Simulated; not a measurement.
# B2H2ClF: geometry optimisation

Aim: relax B2H2ClF at this level.

Computed with an electronic-structure code. Level: RKS wB97M-V/def2-SVP.

## Step 1: The system as given

SMILES `FBBCl`, 6 atoms, charge 0, spin multiplicity 1.

Atoms are counted from 1 here; the program's logs count them from 0.

Bond lengths: F1–B2 1.337 Å, B2–B3 1.702 Å, B2–H5 1.228 Å, B3–Cl4 1.761 Å, B3–H6 1.217 Å. Angles: F1–B2–B3 121.9°, F1–B2–H5 115.9°, B3–B2–H5 122.2°, B2–B3–Cl4 117.3°, B2–B3–H6 126.7°, Cl4–B3–H6 116.0°.

Geometry (Å):

```
F     1.4197   -1.3296   -0.2782
B     0.8076   -0.1444   -0.3624
B    -0.6376    0.1826    0.4753
Cl   -2.1500   -0.1111   -0.3783
H     1.3415    0.6833   -1.0952
H    -0.7392    0.6551    1.5926
```

## Step 2: Relaxation

File input.yaml:

```yaml
crystal:
  periodic: [false, false, false]
  atoms:
    - { symbol: F, position_ang: [1.419745, -1.329581, -0.278199] }
    - { symbol: B, position_ang: [0.807639, -0.144412, -0.36239] }
    - { symbol: B, position_ang: [-0.637609, 0.18257, 0.475304] }
    - { symbol: Cl, position_ang: [-2.149977, -0.111089, -0.378293] }
    - { symbol: H, position_ang: [1.341489, 0.683306, -1.095176] }
    - { symbol: H, position_ang: [-0.739186, 0.655107, 1.592554] }
basis:
  gaussian: { orbitals: def2-SVP }
hamiltonian:
  xc: { name: wB97M-V }
output:
  forces: true
relax:
  f_tol: 0.003
  max_steps: 120
```

On the command line:

```console
dft run input.yaml --threads 1 --pin off --max-ram 2560MiB --backend cpu --events-out ev --progress --plain --runs-dir out
```

Standard output:

```text
Warning: RAYON_NUM_THREADS=1 ignored (pool sized by the plan → 1); use --threads N
The last accepted step is kept in <dir> (removed where the run ends without a failure and the disk answers)
Engine: dft, aarch64-unknown-linux-gnu
Functional definition: wB97M-V
  parameter omega = 0.3/bohr
  parameter cx = 0.15
  parameter cx01 = 1.007
  parameter cx10 = 0.259
  parameter css00 = 0.443
  parameter css04 = -1.437
  parameter css10 = -4.535
  parameter css20 = -3.390
  parameter css43 = 4.278
  parameter cos00 = 1.000
  parameter cos10 = 1.358
  parameter cos20 = 2.924
  parameter cos21 = -8.812
  parameter cos60 = -1.390
  parameter cos61 = 9.142
  parameter b = 6.0
  parameter c = 0.01
  gx(w, u) = 1 - cx + cx01*u + cx10*w
  gss(w, u) = css00 + css04*u^4 + css10*w + css20*w^2 + css43*w^4*u^3
  gos(w, u) = cos00 + cos10*w + (cos20 + cos21*u)*w^2 + (cos60 + cos61*u)*w^6
  exchange = spin_sum(e_x_unif_sr(omega)*gx(b97_w, b97_u_x)) + cx*exact_x_sr(omega) + exact_x_lr(omega)
  correlation = spin_sum(e_c_pw_mod_same_spin*gss(b97_w, b97_u_same))
      + integral(e_c_pw_mod_opposite_spin*gos(b97_w_opposite, b97_u_opposite)) + vv10(b, c)
747 factors; integrals over basis functions are off by at most 3.2e-4 eV
215 factors; integrals over basis functions are off by at most 6.5e-7 eV
mean field evaluation 1: about -16615.8473 eV, gradient 2.3e1 eV
mean field evaluation 2: about -16615.9839 eV, gradient 2.5e1 eV
mean field evaluation 4: about -16616.8956 eV, gradient 3.8e-1 eV
mean field evaluation 8: about -16616.9250 eV, gradient 8.4e-3 eV
mean field evaluation 16: about -16616.9250 eV, gradient 8.7e-5 eV
mean field -16616.92496903 eV, -610.6607292556 hartree, gradient 8.7e-5 eV, S^2 0.000000; 0 other end points of the search recorded, 0 dependent functions left out
the calculation of the forces begins
reference -16616.92500250 eV, -610.6607304855 hartree; 19, 19 occupied and 51, 51 virtual orbitals, 747 factors
relax step   1: F+E_penalty+E_count = -16616.92496903 eV  Δ(F+E_penalty+E_count) = +0.000e0 eV  max|allowed force component| = 3.509e-1 eV/Å  Δτ_max = 0.0000 Å  (26 SCF iters, accepted)
these checks for a lower state are left out or cut short: starts, cluster_reference, orbital_swaps, neighbouring_geometries, increment
747 factors; integrals over basis functions are off by at most 3.1e-4 eV
215 factors; integrals over basis functions are off by at most 6.4e-7 eV
mean field -16616.93279996 eV, -610.6610170370 hartree, gradient 8.6e-6 eV, S^2 0.000000; 0 other end points of the search recorded, 0 dependent functions left out
the calculation of the forces begins
reference -16616.93283341 eV, -610.6610182664 hartree; 19, 19 occupied and 51, 51 virtual orbitals, 747 factors
relax step   2: F+E_penalty+E_count = -16616.93279996 eV  Δ(F+E_penalty+E_count) = -7.831e-3 eV  max|allowed force component| = 1.254e-1 eV/Å  Δτ_max = 0.0156 Å  (36 SCF iters, accepted)
these checks for a lower state are left out or cut short: starts, cluster_reference, orbital_swaps, neighbouring_geometries, increment
747 factors; integrals over basis functions are off by at most 3.0e-4 eV
215 factors; integrals over basis functions are off by at most 6.4e-7 eV
mean field -16616.93338113 eV, -610.6610383947 hartree, gradient 8.8e-6 eV, S^2 0.000000; 0 other end points of the search recorded, 0 dependent functions left out
the calculation of the forces begins
reference -16616.93341458 eV, -610.6610396240 hartree; 19, 19 occupied and 51, 51 virtual orbitals, 747 factors
relax step   3: F+E_penalty+E_count = -16616.93338113 eV  Δ(F+E_penalty+E_count) = -5.812e-4 eV  max|allowed force component| = 6.141e-2 eV/Å  Δτ_max = 0.0127 Å  (34 SCF iters, accepted)
these checks for a lower state are left out or cut short: starts, cluster_reference, orbital_swaps, neighbouring_geometries, increment
747 factors; integrals over basis functions are off by at most 3.1e-4 eV
215 factors; integrals over basis functions are off by at most 6.4e-7 eV
mean field evaluation 32: about -16616.9045 eV, gradient 2.6e-3 eV
mean field -16616.93367921 eV, -610.6610493488 hartree, gradient 8.6e-6 eV, S^2 0.000000; 0 other end points of the search recorded, 0 dependent functions left out
the calculation of the forces begins
reference -16616.93371266 eV, -610.6610505782 hartree; 19, 19 occupied and 51, 51 virtual orbitals, 747 factors
relax step   4: F+E_penalty+E_count = -16616.93367921 eV  Δ(F+E_penalty+E_count) = -2.981e-4 eV  max|allowed force component| = 3.106e-2 eV/Å  Δτ_max = 0.0083 Å  (36 SCF iters, accepted)
these checks for a lower state are left out or cut short: starts, cluster_reference, orbital_swaps, neighbouring_geometries, increment
747 factors; integrals over basis functions are off by at most 3.1e-4 eV
215 factors; integrals over basis functions are off by at most 6.4e-7 eV
mean field -16616.93377607 eV, -610.6610529082 hartree, gradient 1.9e-5 eV, S^2 0.000000; 0 other end points of the search recorded, 0 dependent functions left out
the calculation of the forces begins
reference -16616.93380952 eV, -610.6610541375 hartree; 19, 19 occupied and 51, 51 virtual orbitals, 747 factors
relax step   5: F+E_penalty+E_count = -16616.93377607 eV  Δ(F+E_penalty+E_count) = -9.685e-5 eV  max|allowed force component| = 1.129e-2 eV/Å  Δτ_max = 0.0032 Å  (26 SCF iters, accepted)
these checks for a lower state are left out or cut short: starts, cluster_reference, orbital_swaps, neighbouring_geometries, increment
747 factors; integrals over basis functions are off by at most 3.1e-4 eV
215 factors; integrals over basis functions are off by at most 6.4e-7 eV
mean field -16616.93378695 eV, -610.6610533081 hartree, gradient 1.6e-5 eV, S^2 0.000000; 0 other end points of the search recorded, 0 dependent functions left out
the calculation of the forces begins
reference -16616.93382040 eV, -610.6610545376 hartree; 19, 19 occupied and 51, 51 virtual orbitals, 747 factors
relax step   6: F+E_penalty+E_count = -16616.93378695 eV  Δ(F+E_penalty+E_count) = -1.088e-5 eV  max|allowed force component| = 9.427e-3 eV/Å  Δτ_max = 0.0022 Å  (26 SCF iters, accepted)
these checks for a lower state are left out or cut short: starts, cluster_reference, orbital_swaps, neighbouring_geometries, increment
747 factors; integrals over basis functions are off by at most 3.1e-4 eV
215 factors; integrals over basis functions are off by at most 6.4e-7 eV
mean field -16616.93380471 eV, -610.6610539610 hartree, gradient 1.3e-5 eV, S^2 0.000000; 0 other end points of the search recorded, 0 dependent functions left out
the calculation of the forces begins
reference -16616.93383817 eV, -610.6610551905 hartree; 19, 19 occupied and 51, 51 virtual orbitals, 747 factors
relax step   7: F+E_penalty+E_count = -16616.93380471 eV  Δ(F+E_penalty+E_count) = -1.777e-5 eV  max|allowed force component| = 5.794e-3 eV/Å  Δτ_max = 0.0044 Å  (27 SCF iters, accepted)
these checks for a lower state are left out or cut short: starts, cluster_reference, orbital_swaps, neighbouring_geometries, increment
747 factors; integrals over basis functions are off by at most 3.1e-4 eV
215 factors; integrals over basis functions are off by at most 6.4e-7 eV
mean field -16616.93380967 eV, -610.6610541431 hartree, gradient 1.3e-5 eV, S^2 0.000000; 0 other end points of the search recorded, 0 dependent functions left out
the calculation of the forces begins
reference -16616.93384313 eV, -610.6610553727 hartree; 19, 19 occupied and 51, 51 virtual orbitals, 747 factors
relax step   8: F+E_penalty+E_count = -16616.93380967 eV  Δ(F+E_penalty+E_count) = -4.956e-6 eV  max|allowed force component| = 1.722e-3 eV/Å  Δτ_max = 0.0021 Å  (26 SCF iters, accepted)
747 factors; integrals over basis functions are off by at most 3.1e-4 eV
215 factors; integrals over basis functions are off by at most 6.4e-7 eV
mean field evaluation 64: about -16615.8760 eV, gradient 2.3e1 eV
mean field -16616.93380967 eV, -610.6610541431 hartree, gradient 1.3e-5 eV, S^2 0.000000; 1 other end points of the search recorded, 0 dependent functions left out
the calculation of the forces begins
reference -16616.93384313 eV, -610.6610553727 hartree; 19, 19 occupied and 51, 51 virtual orbitals, 747 factors
Total energy: -16616.93384313 eV, -610.6610553727 hartree
Atom 0 at     1.413793    -1.311820    -0.257704 Å, force     0.000741     0.000002    -0.000231 eV/Å
Atom 1 at     0.806729    -0.135311    -0.366264 Å, force    -0.000207     0.001202    -0.000278 eV/Å
Atom 2 at    -0.638504     0.184244     0.468766 Å, force     0.000254     0.000147     0.000705 eV/Å
Atom 3 at    -2.148817    -0.101382    -0.373852 Å, force    -0.001722    -0.000175    -0.000486 eV/Å
Atom 4 at     1.337210     0.670502    -1.099105 Å, force     0.000569    -0.001076     0.000371 eV/Å
Atom 5 at    -0.728310     0.629670     1.581959 Å, force     0.000365    -0.000100    -0.000082 eV/Å
Dipole moment:     0.003465     0.124052     0.052661 e Å
```

Run time: 59 s. Hardware: 1 thread of Arm Neoverse V2, shared host; peak memory 0.19 GiB.

Relaxation path:

```csv
step,energy from step 1 (eV),largest force component (eV/Å)
1,0.0000,0.3509
2,-0.0078,0.1254
3,-0.0084,0.0614
4,-0.0087,0.0311
5,-0.0088,0.0113
6,-0.0088,0.0094
7,-0.0088,0.0058
8,-0.0088,0.0017
```

Bonds that changed most:

```csv
bond,before (Å),after (Å),change (Å)
B2–H5,1.228,1.212,-0.016
B3–H6,1.217,1.202,-0.015
B3–Cl4,1.761,1.753,-0.008
F1–B2,1.337,1.328,-0.008
B2–B3,1.702,1.699,-0.003
```

## Step 3: Summary of results

```
             quantity      value
        energy gained  0.0088 eV
root mean square move    0.019 Å
        dipole moment     0.65 D
```

What this shows: Bond lengths: F1–B2 1.328 Å, B2–B3 1.699 Å, B2–H5 1.212 Å, B3–Cl4 1.753 Å, B3–H6 1.202 Å. Angles: F1–B2–B3 121.0°, F1–B2–H5 116.0°, B3–B2–H5 123.0°, B2–B3–Cl4 117.8°, B2–B3–H6 126.0°, Cl4–B3–H6 116.2°. No frequencies were computed here.
